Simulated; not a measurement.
# EuPtAs: the cost of one run

Method: DFT PBE+U (U_eff = 6 eV on Eu 4f), scalar-relativistic, plane waves, PAW.

### 1 The system as given

The structure is tetragonal, space group I4_1md (No. 109). The conventional cell has a = 4.304 Å, b = 4.304 Å, c = 15.040 Å, α = 90.00°, β = 90.00°, γ = 90.00°. Eu (site symmetry 2mm) is surrounded by 6 As at 3.28 to 3.33 Å and 6 Pt at 3.29 to 3.30 Å. As (site symmetry 2mm) has 3 Pt at 2.49 to 2.50 Å and 6 Eu at 3.28 to 3.33 Å as nearest neighbours. Around Pt (site symmetry 2mm) lie 3 As at 2.49 to 2.50 Å.

Structure file:

```xyz
6
Lattice="-2.1518 2.1518 7.5198 2.1518 -2.1518 7.5198 2.1518 2.1518 -7.5198" Properties=species:S:1:pos:R:3 pbc="T T T"
Eu    0.0000    0.0000   11.2792
Eu    2.1518    0.0000    7.5193
As    0.0000    0.0000    4.9842
As    2.1518    0.0000    1.2243
Pt    0.0000    2.1518    6.2520
Pt    0.0000    0.0000    2.4921
```

An earlier run at PBE+U (U_eff = 6 eV on Eu 4f) left this cell at 23.213 Å³/atom and 0.00 GPa (14×14×14 mesh).

### 2 Coarse mesh, to find the state of the open shells

Contents of input.yaml:

```yaml
crystal:
  lattice:
    - [-2.1518197107, 2.1518197107, 7.5198037728]
    - [2.1518197107, -2.1518197107, 7.5198037728]
    - [2.1518197107, 2.1518197107, -7.5198037728]
  atoms:
    - { symbol: Eu, position: [0.749965611, 0.749965611, 0.0], spin: 7.0 }
    - { symbol: Eu, position: [0.499965611, 0.999965611, 0.5], spin: -7.0 }
    - { symbol: As, position: [0.331407921, 0.331407921, 0.0] }
    - { symbol: As, position: [0.081407921, 0.581407921, 0.5] }
    - { symbol: Pt, position: [0.9157005281, 0.4157005281, 0.5] }
    - { symbol: Pt, position: [0.1657005281, 0.1657005281, 0.0] }
basis:
  ecutwfc: 420
  ecutrho_ratio: 4
kpoints:
  mp_grid: { grid: [5, 5, 5] }
hamiltonian:
  xc: pbe
  hubbard: { sites: [{ species: Eu, l: f, u_eff: 6.0 }] }
scf:
  occupations: { method: gaussian, width: 0.05 }
output:
  forces: true
  stress: true
  eigenvalues: true
  populations: true
  hubbard: { sites: [{ species: Eu, l: f }] }
magnetization:
  spin_polarized: true
```

Command:

```sh
dft run input.yaml --threads 8 --pin off --max-ram 22528MiB --backend cpu --events-out ev --progress --plain --runs-dir out
```

What time and memory should one allow on 8 threads of Intel Xeon Platinum 8375C at 2.90GHz (Ice Lake), shared host?

About 36 s, with a peak of 1.1 GiB.
